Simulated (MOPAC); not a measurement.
# CH5ClGeS (SMILES C[S][GeH2][Cl]): MNDO, part 2 of 2

MOPAC 23.2.5. Earlier steps stand in the parts before.

## Step 3: The doublet cation: a geometry optimisation at MNDO

run.mop

```
GNORM=0.05 CYCLES=300 DISP CHARGE=1 MNDO AUX(PRECISION=6) THREADS=1


C      0.064353 1     1.383600 1    -1.062593 1
S      1.141681 1     0.221119 1    -0.419557 1
Ge     0.311122 1    -1.224790 1     1.005400 1
Cl    -1.390855 1    -2.292122 1     0.012327 1
H     -0.729590 1     0.911724 1    -1.673306 1
H     -0.416995 1     1.979281 1    -0.261962 1
H      0.646393 1     2.068105 1    -1.709043 1
H      1.358017 1    -2.217048 1     1.327145 1
H     -0.273992 1    -0.519285 1     2.165559 1
```

Run with:

```sh
$ mopac run.mop
```

run.out:

```text
MOPAC v23.2.5
MNDO CALCULATION RESULTS

 *  MNDO       - The MNDO Hamiltonian to be used
 *
 *
 *
 *                 CHARGE ON SYSTEM = +1
 *
 *
 *
 *  THREADS=1  - MULTI-THREADING NOT USED
 *  CYCLES=    - DO A MAXIMUM OF 300 STEPS
 *  GNORM      - EXIT WHEN GRADIENT NORM DROPS BELOW 0.050
 *  AUX        - OUTPUT AUXILIARY INFORMATION
 *  DISP       - PRINT DISPERSION AND HYDROGEN BOND ENERGIES
GNORM=0.05 CYCLES=300 DISP CHARGE=1 MNDO AUX(PRECISION=6) THREADS=1

   ATOM   CHEMICAL          X               Y               Z
  NUMBER   SYMBOL      (ANGSTROMS)     (ANGSTROMS)     (ANGSTROMS)

     1       C          0.06435300  *   1.38360000  *  -1.06259300  *
     2       S          1.14168100  *   0.22111900  *  -0.41955700  *
     3      Ge          0.31112200  *  -1.22479000  *   1.00540000  *
     4      Cl         -1.39085500  *  -2.29212200  *   0.01232700  *
     5       H         -0.72959000  *   0.91172400  *  -1.67330600  *
     6       H         -0.41699500  *   1.97928100  *  -0.26196200  *
     7       H          0.64639300  *   2.06810500  *  -1.70904300  *
     8       H          1.35801700  *  -2.21704800  *   1.32714500  *
     9       H         -0.27399200  *  -0.51928500  *   2.16555900  *

          CARTESIAN COORDINATES

    NO.       ATOM           X           Y           Z

     1         C          0.0644      1.3836     -1.0626
     2         S          1.1417      0.2211     -0.4196
     3        Ge          0.3111     -1.2248      1.0054
     4        Cl         -1.3909     -2.2921      0.0123
     5         H         -0.7296      0.9117     -1.6733
     6         H         -0.4170      1.9793     -0.2620
     7         H          0.6464      2.0681     -1.7090
     8         H          1.3580     -2.2170      1.3271
     9         H         -0.2740     -0.5193      2.1656

           Empirical Formula: C H5 S Ge Cl  =     9 atoms

      MOLECULAR POINT GROUP   :   C1

          UHF CALCULATION, NO. OF ALPHA ELECTRONS =   13
                           NO. OF BETA  ELECTRONS =   12

          Geometry optimization using EF

          DIAGONAL MATRIX USED AS START HESSIAN

 CYCLE:     1 TIME:   0.008 TIME LEFT:  2.00D  GRAD.:    94.263 HEAT:  185.6321
 CYCLE:     2 TIME:   0.008 TIME LEFT:  2.00D  GRAD.:    76.172 HEAT:  180.3750
 CYCLE:     3 TIME:   0.000 TIME LEFT:  2.00D  GRAD.:    59.442 HEAT:  178.4044
 CYCLE:     4 TIME:   0.016 TIME LEFT:  2.00D  GRAD.:    33.927 HEAT:  177.4328
 CYCLE:     5 TIME:   0.000 TIME LEFT:  2.00D  GRAD.:    31.248 HEAT:  176.9628
 CYCLE:     6 TIME:   0.008 TIME LEFT:  2.00D  GRAD.:    20.192 HEAT:  176.5807
 CYCLE:     7 TIME:   0.000 TIME LEFT:  2.00D  GRAD.:    20.217 HEAT:  176.3545
 CYCLE:     8 TIME:   0.000 TIME LEFT:  2.00D  GRAD.:    20.887 HEAT:  176.2790
 CYCLE:     9 TIME:   0.008 TIME LEFT:  2.00D  GRAD.:     8.174 HEAT:  176.1446
 CYCLE:    10 TIME:   0.000 TIME LEFT:  2.00D  GRAD.:     4.618 HEAT:  176.0939
[... 131 lines of further cycles ...]
 CYCLE:   142 TIME:   0.000 TIME LEFT:  2.00D  GRAD.:     0.882 HEAT:  175.4925
 CYCLE:   143 TIME:   0.008 TIME LEFT:  2.00D  GRAD.:     0.593 HEAT:  175.4923
 CYCLE:   144 TIME:   0.008 TIME LEFT:  2.00D  GRAD.:     3.595 HEAT:  175.4982
 CYCLE:   145 TIME:   0.000 TIME LEFT:  2.00D  GRAD.:     0.116 HEAT:  175.4921
 CYCLE:   146 TIME:   0.008 TIME LEFT:  2.00D  GRAD.:     0.344 HEAT:  175.4920
 CYCLE:   147 TIME:   0.000 TIME LEFT:  2.00D  GRAD.:     0.248 HEAT:  175.4920
 CYCLE:   148 TIME:   0.008 TIME LEFT:  2.00D  GRAD.:     0.168 HEAT:  175.4919
 CYCLE:   149 TIME:   0.000 TIME LEFT:  2.00D  GRAD.:     0.054 HEAT:  175.4919
 CYCLE:   150 TIME:   0.008 TIME LEFT:  2.00D  GRAD.:     0.135 HEAT:  175.4919
 CYCLE:   151 TIME:   0.000 TIME LEFT:  2.00D  GRAD.:     0.027 HEAT:  175.4919

     GRADIENT =  0.02749 IS LESS THAN CUTOFF =  0.05000

 -------------------------------------------------------------------------------
 GNORM=0.05 CYCLES=300 DISP CHARGE=1 MNDO AUX(PRECISION=6) THREADS=1

     GEOMETRY OPTIMISED USING EIGENVECTOR FOLLOWING (EF).
     SCF FIELD WAS ACHIEVED

                              MNDO CALCULATION

          FINAL HEAT OF FORMATION =        175.49189 KCAL/MOL =     734.25805 KJ/MOL

          TOTAL ENERGY            =     -19705.83314 KCAL/MOL = ELECTRONIC ENERGY + CORE-CORE REPULSION
          ENERGY OF ATOMS         =      19881.32502 KCAL/MOL
                              SUM =        175.49189 KCAL/MOL
          DISPERSION ENERGY       =          0.00000 KCAL/MOL
                              SUM =        175.49189 KCAL/MOL = FINAL HEAT OF FORMATION

          TOTAL ENERGY            =       -854.52580 EV
          ELECTRONIC ENERGY       =      -2218.64712 EV
          CORE-CORE REPULSION     =       1364.12132 EV
          COSMO AREA              =        141.57 SQUARE ANGSTROMS
          COSMO VOLUME            =        136.54 CUBIC ANGSTROMS

          GRADIENT NORM           =          0.02749          =       0.00916 PER ATOM
          IONIZATION POTENTIAL    =         16.183586 EV
          ALPHA SOMO LUMO (EV)    =        -16.656 -6.615
          BETA  SOMO LUMO (EV)    =        -16.184 -8.004
          NO. OF ALPHA ELECTRONS  =         13
          NO. OF BETA  ELECTRONS  =         12
          MOLECULAR WEIGHT        =        157.1535         POINT GROUP:  C1

          MOLECULAR DIMENSIONS (Angstroms)

            Atom       Atom       Distance
            H     8    H     7     5.32947
            H     9    H     5     3.67606
            S     2   Cl     4     3.07476

          SCF CALCULATIONS        =        170

          WALL-CLOCK TIME         =      0.742 SECONDS
          COMPUTATION TIME        =      0.507 SECONDS

   ATOM   CHEMICAL          X               Y               Z
  NUMBER   SYMBOL      (ANGSTROMS)     (ANGSTROMS)     (ANGSTROMS)

     1       C          0.03888662  *   1.34168898  *  -1.26834454  *
     2       S          1.11174016  *   0.34146296  *  -0.39250037  *
     3      Ge          0.34949888  *  -1.41416392  *   1.13713137  *
     4      Cl         -1.47724615  *  -2.03313426  *   0.07871240  *
     5       H          0.15906916  *   1.11134789  *  -2.34993411  *
     6       H         -1.01743921  *   1.19836208  *  -0.97601194  *
     7       H          0.33304788  *   2.40044156  *  -1.10549007  *
     8       H          1.46707780  *  -2.36169897  *   1.00145028  *
     9       H          0.08554108  *  -0.58862055  *   2.32438871  *

                             CARTESIAN COORDINATES

   1    C        0.038886621     1.341688976    -1.268344536
   2    S        1.111740164     0.341462963    -0.392500370
   3   Ge        0.349498879    -1.414163916     1.137131373
   4   Cl       -1.477246153    -2.033134261     0.078712404
   5    H        0.159069164     1.111347894    -2.349934115
   6    H       -1.017439212     1.198362081    -0.976011938
   7    H        0.333047879     2.400441561    -1.105490074
   8    H        1.467077797    -2.361698968     1.001450278
   9    H        0.085541081    -0.588620551     2.324388712

           Empirical Formula: C H5 S Ge Cl  =     9 atoms

      MOLECULAR POINT GROUP   :   C1

          ALPHA EIGENVALUES
 -37.37105 -29.44948 -27.45731 -22.23901 -20.25696 -20.06497 -19.49207 -18.87320
 -18.72253 -17.56366 -17.20670 -17.07772 -16.65611  -6.61547  -5.52289  -4.29340
  -3.71085  -3.47648  -1.32661  -1.25464   0.27657

           BETA EIGENVALUES
 -37.12916 -29.42960 -25.86157 -22.05757 -19.98307 -19.57106 -19.23847 -18.85045
 -18.67217 -17.51323 -17.12601 -16.18359  -8.00408  -6.48708  -5.52906  -4.27386
  -3.55794  -3.32179  -1.27552  -1.24580   0.29545

              NET ATOMIC CHARGES AND DIPOLE CONTRIBUTIONS

  ATOM NO.   TYPE          CHARGE      No. of ELECS.   s-Pop       p-Pop
    1          C          -0.074746        4.0747     1.25157     2.82317
    2          S           0.106577        5.8934     1.86178     4.03165
    3         Ge           1.710057        2.2899     0.94433     1.34561
    4         Cl          -0.431307        7.4313     1.98777     5.44354
    5          H           0.100999        0.8990     0.89900
    6          H           0.058703        0.9413     0.94130
    7          H           0.096423        0.9036     0.90358
    8          H          -0.275739        1.2757     1.27574
    9          H          -0.290967        1.2910     1.29097
 DIPOLE           X         Y         Z       TOTAL
 POINT-CHG.     4.058     2.688     1.206     5.015
 HYBRID        -1.065     0.476    -0.507     1.272
 SUM            2.993     3.164     0.699     4.411

          ATOMIC ORBITAL ELECTRON POPULATIONS

     Atom    s        px        py        pz
    1  C   1.25157   0.92119   0.94526   0.95672
    2  S   1.86178   1.59307   1.24305   1.19552
    3 Ge   0.94433   0.49044   0.42293   0.43224
    4 Cl   1.98777   1.64261   1.94094   1.85999
    5  H   0.89900
    6  H   0.94130
    7  H   0.90358
    8  H   1.27574
    9  H   1.29097

                    (SZ)    =    0.500000
                    (S**2)  =    0.756182

          ATOMIC ORBITAL SPIN POPULATIONS

    Atom   Total    s     px     py     pz
         Atomic
    1  C -0.0520 -0.005 -0.015 -0.017 -0.015
    2  S  1.0127  0.021  0.022  0.421  0.549
    3 Ge -0.0315 -0.002 -0.001 -0.014 -0.014
    4 Cl -0.0015 -0.000 -0.000 -0.002  0.001
    5  H  0.0413  0.041
    6  H  0.0020  0.002
    7  H  0.0304  0.030
    8  H -0.0020 -0.002
    9  H  0.0007  0.001

 *                    *
 * JOB ENDED NORMALLY *
 *                    *

 TOTAL JOB TIME:             0.74 SECONDS

 == MOPAC DONE ==
```

Wall time 0.76 s (1 thread of Arm Neoverse N1, shared host).

Step by step:

```tsv
step	energy from the first frame kept (eV)	largest force (eV/Å)
0	0.0000	3.4889
7	-0.4056	0.6299
14	-0.4196	0.0335
21	-0.4209	0.0278
28	-0.4214	0.0154
35	-0.4215	0.0711
42	-0.4224	0.0481
49	-0.4247	0.0655
56	-0.4265	0.0176
63	-0.4276	0.0315
70	-0.4289	0.0472
77	-0.4297	0.0305
84	-0.4303	0.0477
91	-0.4336	0.0625
98	-0.4371	0.1144
105	-0.4386	0.0668
112	-0.4392	0.0188
119	-0.4394	0.0117
126	-0.4394	0.0083
133	-0.4391	0.0697
140	-0.4397	0.0018
147	-0.4397	0.0055
150	-0.4397	0.0007
```

After the run. Bond lengths: C1–S2 1.708 Å, S2–Ge3 2.450 Å, Ge3–Cl4 2.200 Å, C1–H5 1.112 Å, C1–H6 1.105 Å, C1–H7 1.111 Å, Ge3–H8 1.471 Å, Ge3–H9 1.470 Å. Some angles: C1–S2–Ge3 123.0°, S2–Ge3–Cl4 99.2°, S2–C1–H5 108.0°, S2–C1–H6 112.9°, S2–C1–H7 108.5°, S2–Ge3–H8 99.6°, S2–Ge3–H9 99.1°, Cl4–Ge3–H8 113.9°, Cl4–Ge3–H9 113.4°, H5–C1–H6 109.5°.

## Step 4: Outcome

The summary covers parts 1 to 2.

Level: MNDO.

| quantity | value |
| --- | --- |
| run 1, MNDO: total energy at the end | -31.74162 Eh |
| run 1, MNDO: dipole moment | 2.66 D |
| run 1, MNDO: HOMO energy | -10.19 eV |
| run 1, MNDO: LUMO energy | -0.72 eV |
| run 1, MNDO: HOMO–LUMO gap | 9.47 eV |
| run 1, MNDO: heat of formation | -36.8 kcal/mol |
| doublet cation: total energy at the end | -31.40324 Eh |
| doublet cation: HOMO energy (over α and β) | -16.18 eV |
| doublet cation: LUMO energy (over α and β) | -8.00 eV |
| doublet cation: heat of formation | 175.5 kcal/mol |
| doublet cation: ⟨S²⟩ | 0.756 |
| adiabatic ionisation energy (to the doublet cation, no zero-point term) | 9.208 eV |

In words: The adiabatic ionisation energy (to the doublet cation, no zero-point term) is 9.21 eV (212 kcal/mol). The optimisation (run 1, MNDO) took 116 steps and changed the energy by -0.437 eV. The optimisation (doublet cation) took 150 steps and changed the energy by -0.440 eV.
